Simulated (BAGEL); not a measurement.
**HF/6-31G(d) (density fitting with qzvpp-jkfit, spherical functions) run of C2HBF2 (SMILES C#CB(F)F)**

Aim: the vertical singlet–triplet gap of C2HBF2 at HF/6-31G* (density fitting with qzvpp-jkfit, spherical functions), from 2 runs. 

The calculation is run with BAGEL 1.2.2.

2 further runs of the same task are left out: 2 set aside as unsound or not needed.

### 1 The structure to begin with

C2HBF2 has 6 atoms, charge 0, and is taken as a singlet. SMILES: `C#CB(F)F`. The shape is that of a PBE0-D4/def2-TZVP optimisation.

Bond lengths: C1–C2 1.203 Å, C2–B3 1.521 Å, B3–F4 1.316 Å, B3–F5 1.316 Å, C1–H6 1.066 Å. Angles: C1–C2–B3 180.0°, C2–B3–F4 121.1°, C2–B3–F5 121.1°, F4–B3–F5 117.8°, C2–C1–H6 180.0°.

### 2 A single-point energy at HF/6-31G(d) (density fitting with qzvpp-jkfit, spherical functions)

Input file hf.json:

```json
{ "bagel": [

{
  "title": "molecule",
  "basis": "6-31gs.json",
  "df_basis": "qzvpp-jkfit",
  "angstrom": true,
  "geometry": [
    { "atom": "C", "xyz": [      -0.883700,       0.450800,       1.253400 ] },
    { "atom": "C", "xyz": [      -0.218600,       0.106200,       0.311700 ] },
    { "atom": "B", "xyz": [       0.622000,      -0.329200,      -0.878400 ] },
    { "atom": "F", "xyz": [       0.153600,      -1.179500,      -1.766600 ] },
    { "atom": "F", "xyz": [       1.841700,       0.131700,      -1.054100 ] },
    { "atom": "H", "xyz": [      -1.473000,       0.756000,       2.087900 ] }
  ]
},

{
  "title": "hf",
  "charge": 0
},

{
  "title": "print",
  "file": "orbitals.molden",
  "orbitals": true
}

]}
```

The basis set 6-31G* is read from a file made from the Basis Set Exchange's data (not shown).

Run with:

```console
$ BAGEL_NUM_THREADS=1 BAGEL hf.json > hf.out
```

Log:

```text
* using 1 threads per process

  ===============================================================
  ===============================================================

  *** Geometry ***

  { "atom" : "C", "xyz" : [     -1.669951,      0.851889,      2.368583 ] },
  { "atom" : "C", "xyz" : [     -0.413094,      0.200689,      0.589028 ] },
  { "atom" : "B", "xyz" : [      1.175410,     -0.622098,     -1.659935 ] },
  { "atom" : "F", "xyz" : [      0.290262,     -2.228932,     -3.338390 ] },
  { "atom" : "F", "xyz" : [      3.480309,      0.248877,     -1.991960 ] },
  { "atom" : "H", "xyz" : [     -2.783567,      1.428633,      3.945559 ] },

  Number of auxiliary basis functions:      397

  Since a DF basis is specified, we compute 2- and 3-index integrals:
    o Being stored without compression. Storage requirement is 0.016 GB

  Number of basis functions:       72
  Number of electrons      :       36

    * METHOD: MOLECULE                             0.15

  *** RHF ***

  === Nuclear Repulsion ===
   133.5217771617

      * DIIS with orbital gradients will be used.

  === RHF iteration (6-31gs.json) ===
      0       -299.76264051          0.02280229           0.04
      1       -299.90035833          0.01292574           0.03
      2       -299.95019435          0.00167332           0.03
      3       -299.95131710          0.00051034           0.03
      4       -299.95141087          0.00016679           0.03
      5       -299.95142385          0.00006755           0.03
      6       -299.95142844          0.00004179           0.03
      7       -299.95143187          0.00001395           0.03
      8       -299.95143222          0.00000478           0.03
      9       -299.95143224          0.00000218           0.03
     10       -299.95143224          0.00000061           0.03
     11       -299.95143224          0.00000025           0.03
     12       -299.95143224          0.00000006           0.03
     13       -299.95143224          0.00000002           0.03
     14       -299.95143224          0.00000001           0.03
    * SCF iteration converged.

    * Permanent dipole moment:
           (    0.465397,    -0.241364,    -0.659322) a.u.

    * METHOD: HF                                   0.61

    * METHOD: PRINT                                0.01

  ===============================================================
```

Wall time 0.91 s (1 thread of Arm Neoverse V1, shared host); peak memory 0.086 GiB.

### 3 The triplet

Input file calc.json:

```json
{ "bagel" : [

{
  "title" : "molecule",
  "basis" : "6-31gs.json",
  "df_basis" : "qzvpp-jkfit",
  "angstrom" : true,
  "geometry" : [
    { "atom" : "C", "xyz" : [      -0.883700,       0.450800,       1.253400 ] },
    { "atom" : "C", "xyz" : [      -0.218600,       0.106200,       0.311700 ] },
    { "atom" : "B", "xyz" : [       0.622000,      -0.329200,      -0.878400 ] },
    { "atom" : "F", "xyz" : [       0.153600,      -1.179500,      -1.766600 ] },
    { "atom" : "F", "xyz" : [       1.841700,       0.131700,      -1.054100 ] },
    { "atom" : "H", "xyz" : [      -1.473000,       0.756000,       2.087900 ] }
  ]
},

{
  "title" : "uhf",
  "nopen" : 2
},

{
  "title" : "print",
  "file" : "orbitals.molden",
  "orbitals" : true
}

]}
```

The basis set 6-31G* is read from a file made from the Basis Set Exchange's data (not shown).

Run with:

```console
$ BAGEL_NUM_THREADS=1 BAGEL calc.json > calc.out
```

Log:

```text
* using 1 threads per process

  ===============================================================
  ===============================================================

  *** Geometry ***

  { "atom" : "C", "xyz" : [     -1.669951,      0.851889,      2.368583 ] },
  { "atom" : "C", "xyz" : [     -0.413094,      0.200689,      0.589028 ] },
  { "atom" : "B", "xyz" : [      1.175410,     -0.622098,     -1.659935 ] },
  { "atom" : "F", "xyz" : [      0.290262,     -2.228932,     -3.338390 ] },
  { "atom" : "F", "xyz" : [      3.480309,      0.248877,     -1.991960 ] },
  { "atom" : "H", "xyz" : [     -2.783567,      1.428633,      3.945559 ] },

  Number of auxiliary basis functions:      397

  Since a DF basis is specified, we compute 2- and 3-index integrals:
    o Being stored without compression. Storage requirement is 0.016 GB

  Number of basis functions:       72
  Number of electrons      :       36

    * METHOD: MOLECULE                             0.15

  *** Open-shell HF ***

  === Nuclear Repulsion ===
   133.5217771617

      * DIIS with orbital gradients will be used.

  === UHF iteration (6-31gs.json) ===
      0       -299.59405401          0.04239231           0.07
      1       -299.72997080          0.02487980           0.07
      2       -299.76518216          0.01431676           0.08
      3       -299.78257768          0.00093303           0.07
      4       -299.78309330          0.00045644           0.07
      5       -299.78322211          0.00032250           0.07
      6       -299.78342058          0.00015769           0.07
      7       -299.78345381          0.00008526           0.07
      8       -299.78346446          0.00003395           0.07
      9       -299.78346644          0.00001354           0.07
     10       -299.78346687          0.00000668           0.07
     11       -299.78346694          0.00000199           0.07
     12       -299.78346696          0.00000095           0.07
     13       -299.78346696          0.00000060           0.07
     14       -299.78346696          0.00000034           0.07
     15       -299.78346696          0.00000020           0.07
     16       -299.78346696          0.00000009           0.07
     17       -299.78346696          0.00000003           0.07
     18       -299.78346696          0.00000001           0.07
    * SCF iteration converged.

    * S^2 (UHF) is 2.0222

    * Permanent dipole moment:
           (    0.839683,    -0.435201,    -1.189284) a.u.

    * METHOD: UHF                                  1.50

    * METHOD: PRINT                                0.01

  ===============================================================
```

It took 1.8 s on 1 thread of Arm Neoverse V1, shared host; peak memory 0.086 GiB.

### 4 What came out

Level: HF/6-31G* (density fitting with qzvpp-jkfit, spherical functions).

| quantity | value |
| --- | --- |
| singlet: total energy | -299.95143 Eh |
| singlet: dipole moment | 2.14 D |
| singlet: HOMO energy | -11.47 eV |
| singlet: LUMO energy | 2.84 eV |
| singlet: HOMO–LUMO gap | 14.31 eV |
| triplet: total energy | -299.78347 Eh |
| triplet: dipole moment | 3.86 D |
| triplet: ⟨S²⟩ | 2.022 |
| vertical energy of the triplet above the singlet | 4.571 eV |

In words: At this shape the triplet lies 4.57 eV (105 kcal/mol) above the singlet.
